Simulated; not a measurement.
# HfSbAu3: a trial structure relaxed, part 2 of 3

Aim: relax HfSbAu3 from this start, tetragonal perovskite type (P4mm, No. 99), and see where it ends.

DFT PBE, scalar-relativistic, plane waves, PAW. The steps go on from the part before.

## (3) Rough relaxation on the coarse mesh (candidate A)

The input, input.yaml:

```yaml
crystal:
  lattice:
    - [4.4337622734, 0.0, 0.0]
    - [0.0, 4.4337622734, 0.0]
    - [0.0, 0.0, 4.4893232041]
  atoms:
    - { symbol: Hf, position: [0.0, 0.0, 0.0] }
    - { symbol: Sb, position: [0.5, 0.5, 0.515] }
    - { symbol: Au, position: [0.5, 0.5, 0.975] }
    - { symbol: Au, position: [0.0, 0.5, 0.485] }
    - { symbol: Au, position: [0.5, 0.0, 0.485] }
basis:
  ecutwfc: 420
kpoints:
  mp_grid: { grid: [4, 4, 4] }
hamiltonian:
  xc: pbe
scf:
  occupations: { method: gaussian, width: 0.1 }
  lower_state_search: "off"
output:
  forces: true
  stress: true
  eigenvalues: true
relax:
  adjacent_minimum: "off"
  f_tol: 0.04
  max_steps: 70
  cell: { stress_tol: 0.4 }
```

Command:

```bash
dft run input.yaml --threads 1 --pin off --max-ram 2560MiB --backend cpu --events-out ev --progress --plain --runs-dir out
```

What it wrote:

```text
Warning: RAYON_NUM_THREADS=1 ignored (pool sized by the plan → 1); use --threads N
Engine: dft, aarch64-unknown-linux-gnu
Pseudopotentials: kind: paw
Pseudopotential: Hf, paw, valence charge 26, recommended cutoff 420 eV (normal), Hf.paw
Pseudopotential: Sb, paw, valence charge 15, recommended cutoff 420 eV (normal), Sb.paw
Pseudopotential: Au, paw, valence charge 19, recommended cutoff 420 eV (normal), Au.paw
Functional definition: PBE
  parameter kappa = 0.804
  parameter beta = 0.06672455060314922
  exchange = pbe_x(kappa = kappa, mu = beta*pi^2/3)
  correlation = pbe_c(beta = beta)
Crystal: 5 atoms, lattice volume = 88.252 Å³
Basis set: ecut = 420 eV, 1743 PW (Γ), exchange–correlation on 60×60×64 points (8 copies of the dense FFT grid, shifted against one another)
Bands: 59, of which v1, the nominal top of the filled ones, is band 49 counted from 1 (48 counted from 0)
Symmetry: 8 space group operations
Space group: P4mm (ITA 99), of the structure as read, at distance tolerance 4.5e-5 Å
k-points: 18 of 64 (time reversal used)
Non-local potential: Hf, projectors of the file, l = 0: 3, l = 1: 2, l = 2: 2, l = 3: 3
Non-local potential: Sb, projectors of the file, l = 0: 2, l = 1: 2, l = 2: 2, l = 3: 2
Non-local potential: Au, projectors of the file, l = 0: 3, l = 1: 2, l = 2: 2, l = 3: 1
PAW form: soft (Blöchl's): semilocal exchange-correlation on the pseudo side does not see the compensation charge
PAW one-centre angular grid: Hf, 590 points (default); XC on 64 Gauss nodes
PAW one-centre angular grid: Sb, 590 points (default); XC on 64 Gauss nodes
PAW one-centre angular grid: Au, 590 points (default); XC on 64 Gauss nodes
Initial density: superposition of atomic densities (neutral atoms: chi_scale 0, normalization atom), corrected by the library's trained network
Initial wavefunctions: pseudopotential atomic-orbital guess
Functional: x = pbe(κ = 0.804, μ = 0.2195149727645171), c = pbe(β = 0.06672455060314922)
SCF iter   1: F=—  HF=-61641.895802 eV  |F-HF|=—  |Δ(HF+E_count)|=         —  Δρ=6.37e-3  dr2=4.76e-2  ethr=1.77e-3  ⟨swp⟩=6.3  Hψ=3958  notcnv=0  defer=16
preconditioner: auto → Kerker (q_TF=auto, 2.776 Å⁻¹)  [metal: Δε(μ)=0.027 eV  Ē_g=16.917 eV  σ=0.100 eV  W_gap=0.15  n_scr=26 (ndim 8)  ℏωp=33.5 eV  f_vac=0.000  D(μ)=2.67/eV (n_scr^D=18)]
SCF iter   2: F=—  HF=-61641.888195 eV  |F-HF|=—  |Δ(HF+E_count)|=   7.61e-3  Δρ=3.24e-3  dr2=1.36e-2  ethr=4.85e-5  ⟨swp⟩=1.8  Hψ=1293  notcnv=0  defer=18
SCF iter   3: F=—  HF=-61641.885063 eV  |F-HF|=—  |Δ(HF+E_count)|=   3.13e-3  Δρ=7.87e-4  dr2=8.64e-4  ethr=1.39e-5  ⟨swp⟩=2.1  Hψ=1471  notcnv=0  defer=18
SCF iter   4: F=—  HF=-61641.884866 eV  |F-HF|=—  |Δ(HF+E_count)|=   1.97e-4  Δρ=1.98e-4  dr2=3.96e-5  ethr=8.82e-7  ⟨swp⟩=2.0  Hψ=1475  notcnv=0  defer=18
SCF iter   5: F=—  HF=-61641.884841 eV  |F-HF|=—  |Δ(HF+E_count)|=   2.54e-5  Δρ=8.80e-5  dr2=1.08e-5  ethr=4.04e-8  ⟨swp⟩=2.1  Hψ=1828  notcnv=0  defer=18
SCF iter   6: F=—  HF=-61641.884832 eV  |F-HF|=—  |Δ(HF+E_count)|=   8.61e-6  Δρ=4.92e-5  dr2=3.89e-6  ethr=1.10e-8  ⟨swp⟩=2.3  Hψ=1851  notcnv=0  defer=18
SCF iter   7: F=—  HF=-61641.884831 eV  |F-HF|=—  |Δ(HF+E_count)|=   1.30e-6  Δρ=2.09e-5  dr2=6.64e-7  ethr=3.96e-9  ⟨swp⟩=2.0  Hψ=1650  notcnv=0  defer=18
SCF iter   8: F=-61641.884830 eV  HF=-61641.884831 eV  |F-HF|=2.11e-8  |Δ(HF+E_count)|=   1.15e-7  Δρ=5.53e-6  dr2=4.17e-8  ethr=1.02e-10  ⟨swp⟩=9.2  Hψ=4776  notcnv=0
SCF 1 converged in 8 iterations: F = -61641.884830 eV  dr2 = 4.17e-8
relax step   1: F+E_penalty+E_count = -61641.88483050 eV  Δ(F+E_penalty+E_count) = +0.000e0 eV  max|allowed force component| = 1.293e1 eV/Å  Δτ_max = 0.0000 Å  P = +82.446 GPa  Ω = 88.252 Å³  (8 SCF iters, dr2 threshold 1.00e-7 eV, accepted)
[... from here on, the SCF cycles and remarks between the steps are left out ...]
relax step   2: F+E_penalty+E_count = -61647.23408313 eV  Δ(F+E_penalty+E_count) = -5.349e0 eV  max|allowed force component| = 3.445e0 eV/Å  Δτ_max = 0.1493 Å  P = +37.622 GPa  Ω = 101.058 Å³  energy of the carried Pulay correction = -9.646e-3 eV  (9 SCF iters, dr2 threshold 5.00e-7 eV, accepted)
relax step   3: F+E_penalty+E_count = -61649.18055613 eV  Δ(F+E_penalty+E_count) = -1.946e0 eV  max|allowed force component| = 1.735e0 eV/Å  Δτ_max = 0.0434 Å  P = +15.795 GPa  Ω = 113.305 Å³  energy of the carried Pulay correction = -1.773e-2 eV  (9 SCF iters, dr2 threshold 5.00e-7 eV, accepted)
relax step   4: F+E_penalty+E_count = -61650.09481091 eV  Δ(F+E_penalty+E_count) = -9.143e-1 eV  max|allowed force component| = 8.600e-1 eV/Å  Δτ_max = 0.1951 Å  P = +0.622 GPa  Ω = 126.194 Å³  energy of the carried Pulay correction = -2.527e-2 eV  (9 SCF iters, dr2 threshold 5.00e-7 eV, accepted)
relax step   5: F+E_penalty+E_count = -61650.52538233 eV  Δ(F+E_penalty+E_count) = -4.306e-1 eV  max|allowed force component| = 7.276e-1 eV/Å  Δτ_max = 0.1963 Å  P = -6.627 GPa  Ω = 132.007 Å³  energy of the carried Pulay correction = -2.838e-2 eV  (9 SCF iters, dr2 threshold 5.00e-7 eV, accepted)
relax step   6: F+E_penalty+E_count = -61650.89388626 eV  Δ(F+E_penalty+E_count) = -3.685e-1 eV  max|allowed force component| = 3.582e-1 eV/Å  Δτ_max = 0.1968 Å  P = -10.101 GPa  Ω = 133.120 Å³  energy of the carried Pulay correction = -2.896e-2 eV  (9 SCF iters, dr2 threshold 5.00e-7 eV, accepted)
relax step   7: F+E_penalty+E_count = -61651.42231768 eV  Δ(F+E_penalty+E_count) = -5.284e-1 eV  max|allowed force component| = 8.325e-1 eV/Å  Δτ_max = 0.1803 Å  P = -7.788 GPa  Ω = 126.036 Å³  energy of the carried Pulay correction = -2.518e-2 eV  (8 SCF iters, dr2 threshold 5.00e-7 eV, accepted)
relax step   8: F+E_penalty+E_count = -61651.77878004 eV  Δ(F+E_penalty+E_count) = -3.565e-1 eV  max|allowed force component| = 1.420e0 eV/Å  Δτ_max = 0.1051 Å  P = -2.031 GPa  Ω = 116.085 Å³  energy of the carried Pulay correction = -1.944e-2 eV  (8 SCF iters, dr2 threshold 5.00e-7 eV, accepted)
relax step   9: F+E_penalty+E_count = -61652.05852965 eV  Δ(F+E_penalty+E_count) = -2.797e-1 eV  max|allowed force component| = 1.612e0 eV/Å  Δτ_max = 0.1889 Å  P = +2.637 GPa  Ω = 108.107 Å³  energy of the carried Pulay correction = -1.442e-2 eV  (9 SCF iters, dr2 threshold 5.00e-7 eV, accepted)
relax step  10: F+E_penalty+E_count = -61652.29590622 eV  Δ(F+E_penalty+E_count) = -2.374e-1 eV  max|allowed force component| = 9.038e-1 eV/Å  Δτ_max = 0.0351 Å  P = +1.629 GPa  Ω = 105.877 Å³  energy of the carried Pulay correction = -1.295e-2 eV  (9 SCF iters, dr2 threshold 5.00e-7 eV, accepted)
relax step  11: F+E_penalty+E_count = -61652.41329504 eV  Δ(F+E_penalty+E_count) = -1.174e-1 eV  max|allowed force component| = 5.173e-1 eV/Å  Δτ_max = 0.0995 Å  P = -1.461 GPa  Ω = 104.709 Å³  energy of the carried Pulay correction = -1.216e-2 eV  (9 SCF iters, dr2 threshold 5.00e-7 eV, accepted)
relax step  12: F+E_penalty+E_count = -61652.56100393 eV  Δ(F+E_penalty+E_count) = -1.477e-1 eV  max|allowed force component| = 3.854e-1 eV/Å  Δτ_max = 0.1936 Å  P = +2.057 GPa  Ω = 102.777 Å³  energy of the carried Pulay correction = -1.084e-2 eV  (10 SCF iters, dr2 threshold 5.00e-7 eV, accepted)
relax step  13: F+E_penalty+E_count = -61652.70887493 eV  Δ(F+E_penalty+E_count) = -1.479e-1 eV  max|allowed force component| = 3.224e-1 eV/Å  Δτ_max = 0.1976 Å  P = +2.511 GPa  Ω = 105.376 Å³  energy of the carried Pulay correction = -1.261e-2 eV  (9 SCF iters, dr2 threshold 5.00e-7 eV, accepted)
relax step  14: F+E_penalty+E_count = -61652.76011018 eV  Δ(F+E_penalty+E_count) = -5.124e-2 eV  max|allowed force component| = 1.594e-1 eV/Å  Δτ_max = 0.1921 Å  P = +0.791 GPa  Ω = 110.034 Å³  energy of the carried Pulay correction = -1.567e-2 eV  (8 SCF iters, dr2 threshold 5.00e-7 eV, accepted)
relax step  15: F+E_penalty+E_count = -61652.68608970 eV  Δ(F+E_penalty+E_count) = +7.402e-2 eV  max|allowed force component| = 5.074e-1 eV/Å  Δτ_max = 0.0798 Å  P = -4.155 GPa  Ω = 114.561 Å³  energy of the carried Pulay correction = -1.851e-2 eV  (8 SCF iters, dr2 threshold 5.00e-7 eV, rejected (line search))
relax step  16: F+E_penalty+E_count = -61652.76845988 eV  Δ(F+E_penalty+E_count) = -8.350e-3 eV  max|allowed force component| = 2.225e-2 eV/Å  Δτ_max = 0.0252 Å  P = -0.071 GPa  Ω = 110.992 Å³  energy of the carried Pulay correction = -1.628e-2 eV  (9 SCF iters, accepted)
relax step  17: F+E_penalty+E_count = -61653.11683039 eV  Δ(F+E_penalty+E_count) = -3.484e-1 eV  max|allowed force component| = 7.316e-2 eV/Å  Δτ_max = 0.0000 Å  P = +4.230 GPa  Ω = 110.992 Å³  stress off target by 1.16e1 GPa  SCF on the basis re-selected at this cell (its energy is not comparable with the rows above)  (8 SCF iters)
relax step  18: F+E_penalty+E_count = -61653.25068543 eV  Δ(F+E_penalty+E_count) = -1.339e-1 eV  max|allowed force component| = 1.681e-1 eV/Å  Δτ_max = 0.0104 Å  P = +2.314 GPa  Ω = 112.562 Å³  energy of the carried Pulay correction = -5.793e-4 eV  (7 SCF iters, dr2 threshold 5.00e-7 eV, accepted)
relax step  19: F+E_penalty+E_count = -61653.41678585 eV  Δ(F+E_penalty+E_count) = -1.661e-1 eV  max|allowed force component| = 5.079e-2 eV/Å  Δτ_max = 0.0465 Å  P = +1.725 GPa  Ω = 113.847 Å³  energy of the carried Pulay correction = -1.111e-3 eV  (8 SCF iters, dr2 threshold 5.00e-7 eV, accepted)
relax step  20: F+E_penalty+E_count = -61653.61100161 eV  Δ(F+E_penalty+E_count) = -1.942e-1 eV  max|allowed force component| = 6.381e-2 eV/Å  Δτ_max = 0.0249 Å  P = +1.237 GPa  Ω = 114.272 Å³  energy of the carried Pulay correction = -1.376e-3 eV  (8 SCF iters, dr2 threshold 5.00e-7 eV, accepted)
relax step  21: F+E_penalty+E_count = -61653.71664479 eV  Δ(F+E_penalty+E_count) = -1.056e-1 eV  max|allowed force component| = 1.408e-1 eV/Å  Δτ_max = 0.0274 Å  P = +1.965 GPa  Ω = 112.848 Å³  energy of the carried Pulay correction = -9.833e-4 eV  (7 SCF iters, dr2 threshold 5.00e-7 eV, accepted)
relax step  22: F+E_penalty+E_count = -61653.74898963 eV  Δ(F+E_penalty+E_count) = -3.234e-2 eV  max|allowed force component| = 8.250e-2 eV/Å  Δτ_max = 0.0466 Å  P = +0.438 GPa  Ω = 115.384 Å³  energy of the carried Pulay correction = -1.963e-3 eV  (7 SCF iters, dr2 threshold 5.00e-7 eV, accepted)
relax step  23: F+E_penalty+E_count = -61653.75130236 eV  Δ(F+E_penalty+E_count) = -2.313e-3 eV  max|allowed force component| = 1.126e-2 eV/Å  Δτ_max = 0.0150 Å  P = +0.030 GPa  Ω = 116.074 Å³  energy of the carried Pulay correction = -2.251e-3 eV  (6 SCF iters, dr2 threshold 5.00e-7 eV, accepted)
relax step  24: F+E_penalty+E_count = -61653.76638030 eV  Δ(F+E_penalty+E_count) = -1.508e-2 eV  max|allowed force component| = 9.613e-3 eV/Å  Δτ_max = 0.0000 Å  P = +0.283 GPa  Ω = 116.074 Å³  stress off target by 7.99e-1 GPa  SCF on the basis re-selected at this cell (its energy is not comparable with the rows above)  (7 SCF iters)
relax step  25: F+E_penalty+E_count = -61653.76928050 eV  Δ(F+E_penalty+E_count) = -2.900e-3 eV  max|allowed force component| = 2.082e-2 eV/Å  Δτ_max = 0.0046 Å  P = -0.033 GPa  Ω = 116.472 Å³  energy of the carried Pulay correction = -1.314e-4 eV  (6 SCF iters, dr2 threshold 5.00e-7 eV, accepted)
relax step  26: F+E_penalty+E_count = -61653.76971830 eV  Δ(F+E_penalty+E_count) = -4.378e-4 eV  max|allowed force component| = 1.017e-1 eV/Å  Δτ_max = 0.0182 Å  P = +0.330 GPa  Ω = 116.527 Å³  energy of the carried Pulay correction = -1.697e-4 eV  (10 SCF iters, accepted)
relax step  27: F+E_penalty+E_count = -61653.77077353 eV  Δ(F+E_penalty+E_count) = -1.055e-3 eV  max|allowed force component| = 5.369e-3 eV/Å  Δτ_max = 0.0089 Å  P = +0.001 GPa  Ω = 116.601 Å³  energy of the carried Pulay correction = -1.921e-4 eV  (6 SCF iters, dr2 threshold 5.00e-7 eV, accepted)
relax step  28: F+E_penalty+E_count = -61653.77094026 eV  Δ(F+E_penalty+E_count) = -1.667e-4 eV  max|allowed force component| = 5.290e-3 eV/Å  Δτ_max = 0.0000 Å  P = -0.002 GPa  Ω = 116.601 Å³  stress off target by 1.67e-2 GPa  SCF on the basis re-selected at this cell (its energy is not comparable with the rows above)  (5 SCF iters)
basis re-selected at this cell: Δ(F+E_penalty+E_count) = -1.667e-4 eV, ΔP = -0.003 GPa vs the last step (what re-selecting the basis moved, of the pressure what is left beyond the Pulay correction that the steps carried, after the strain that the cell walked since its last selection, with what the two solves' SCF thresholds leave and, on support functions, any second-order correction that the steps lacked; it is no measure of the basis error at this ecutwfc). This SCF's stress stands 1.67e-2 GPa from its target on what of the cell is left free (relax.cell.stress_tol is 4.00e-1 GPa) and its largest allowed force component is 5.29e-3 eV/Å (relax.f_tol is 4.00e-2 eV/Å): within both
SCF converged after 5 iterations
Free energy (F): -61653.770940 eV
Harris-Foulkes:  -61653.770940 eV  (|F-HF|=4.95e-10)
Internal energy: -61653.751499 eV  (E = F + TS)
E sigma→0 (E₀):  -61653.761219 eV
Entropy (-TS):   -0.019442 eV (-3.888 meV/atom)
Fermi energy:    15.510018 eV
--- Per-component energies (eV) ---
  E_band       = -1157.959479
  E_kinetic    = 2437.526237
  E_local      = -15995.429288  (includes V_loc(G=0)·N_el)
  E_nonlocal   = -666.463535
  E_hartree    = 7200.806222
  E_xc         = -1121.661847
  E_vxc        = -1187.018445  (∫ρ·V_xc dr)
  E_paw        = -40618.099731  (= ΣΔE_a)
  E_vpaw       = -148.190575  (= ΣTr[D̂ρ^β])
  E_aug_tail   = 0.004190  (compensation charges beyond the density's cutoff)
  E_ewald      = -12890.433746
  E_smearing   = -0.019442  (= −TS)
  E_closure    = 0.000000  (closes the sum)
  Σ components = -61653.770940   (vs F -61653.770940, Δ=0.00e0)
--- Forces (eV/Å), atoms counted from 1 ---
  atom   1  Hf     0.00000000    -0.00000000     0.00342971
  atom   2  Sb     0.00000000    -0.00000000    -0.00529213
  atom   3  Au     0.00000000     0.00000000    -0.00071813
  atom   4  Au     0.00000000     0.00000000     0.00128574
  atom   5  Au    -0.00000000    -0.00000000     0.00128574
  max |Σ_I F_I| component: 9.07e-6 eV/Å
--- Stress (GPa, compression-positive) ---
       -0.011548       0.000000       0.000000
        0.000000      -0.011548      -0.000000
        0.000000       0.000000       0.016659
  P = ⅓ Tr σ = -0.0021 GPa (-0.021 kbar)
--- Band table (eV; the first three rows and the last of 18) ---
  k-point 0: bands = ["-90.9391", "-90.5920", "-90.5863", "-48.1549", "-42.3711", "-42.3472", "-42.3472", "-42.0626", "-42.0507", "-42.0505", "-42.0505", "-41.9513", "-41.9513", "-16.9102", "-16.6433", "-16.6433", "-13.7439", "-13.7170", "-13.7170", "-13.6774", "-13.6692", "1.8182", "1.8353", "1.8353", "1.8723", "1.8910", "1.9523", "1.9523", "4.6048", "8.0377", "8.5738", "9.0363", "9.1677", "9.1945", "9.1945", "9.1997", "10.2130", "10.3392", "11.0193", "11.0193", "11.6188", "11.6188", "11.7758", "11.8247", "12.1756", "13.1053", "14.9896", "14.9896", "16.2212", "16.3651", "16.6522", "16.6522", "18.4724", "18.7827", "19.0119", "20.3091", "20.3091", "20.4030", "21.0525"]
[... 3 lines left out ...]
--- Relaxed structure (25 steps of the walk, 24 accepted, 3 SCFs on fresh bases) ---
  F+E_penalty+E_count = -61653.77094026 eV   max|allowed force component| = 5.290e-3 eV/Å   (the final SCF, on the basis selected at the relaxed cell)
  cell:  # Å, volume = 116.6008 Å³
    - [4.164708527057053, -7.671806736585865e-34, -1.798079703887312e-32]
    - [-1.534361347317173e-33, 4.164708527057053, 0.0]
    - [-1.8206120309857042e-32, 0.0, 6.722524383717899]
  atoms:
    - { symbol: Hf, position: [3.2293308814060684e-34, -8.236092143148846e-84, -0.06554591994545614] }
    - { symbol: Sb, position: [0.5, 0.5, 0.3307071108571273] }
    - { symbol: Au, position: [0.5, 0.5, 0.9339171272757293] }
    - { symbol: Au, position: [-2.1189514526586382e-34, 0.5, 0.6304608409063002] }
    - { symbol: Au, position: [0.5, 1.0691058840368783e-50, 0.6304608409063001] }
```

Wall time 5.3 min (1 thread of Arm Neoverse V2, shared host); peak memory 0.4 GiB.

The steps of the relaxation:

```
step  energy from step 1 (eV/cell)  largest force component (eV/Å)  pressure (GPa)  volume (Å³)
   1                        0.0000                         12.9324           82.45        88.25
   2                       -5.3493                          3.4453           37.62       101.06
   3                       -7.2957                          1.7354           15.79       113.30
   4                       -8.2100                          0.8600            0.62       126.19
   5                       -8.6406                          0.7276           -6.63       132.01
   6                       -9.0091                          0.3582          -10.10       133.12
   7                       -9.5375                          0.8325           -7.79       126.04
   8                       -9.8939                          1.4198           -2.03       116.09
   9                      -10.1737                          1.6118            2.64       108.11
  10                      -10.4111                          0.9038            1.63       105.88
  11                      -10.5285                          0.5173           -1.46       104.71
  12                      -10.6762                          0.3854            2.06       102.78
  13                      -10.8240                          0.3224            2.51       105.38
  14                      -10.8753                          0.1594            0.79       110.03
  15                      -10.8013                          0.5074           -4.16       114.56
  16                      -10.8836                          0.0222           -0.07       110.99
  17                      -11.2320                          0.0732            4.23       110.99
  18                      -11.3659                          0.1681            2.31       112.56
  19                      -11.5320                          0.0508            1.72       113.85
  20                      -11.7262                          0.0638            1.24       114.27
  21                      -11.8318                          0.1408            1.96       112.85
  22                      -11.8642                          0.0825            0.44       115.38
  23                      -11.8665                          0.0113            0.03       116.07
  24                      -11.8815                          0.0096            0.28       116.07
  25                      -11.8844                          0.0208           -0.03       116.47
  26                      -11.8849                          0.1017            0.33       116.53
  27                      -11.8859                          0.0054            0.00       116.60
  28                      -11.8861                          0.0053            0.00       116.60
```

Step 1 is the start. Steps 17, 24, 28 each repeat the geometry before them on a plane-wave basis chosen anew, so the energy can jump there without any move. Step 15 was tried and not accepted.

|  | before | after | change |
| --- | --- | --- | --- |
| a (Å) | 4.434 | 4.165 | -6.1 % |
| b (Å) | 4.434 | 4.165 | -6.1 % |
| c (Å) | 4.489 | 6.723 | +49.7 % |
| volume (Å³/atom) | 17.65 | 23.32 | +32.1 % |
| shortest distance (Å) | 2.065 | 2.667 | +29.2 % |
| space group (0.01 Å) | P4mm | P4mm | same |

Forces and stress were held to the start's 8 operations: a distortion of lower symmetry was not tested.

(Continued in part 3 of 3.)
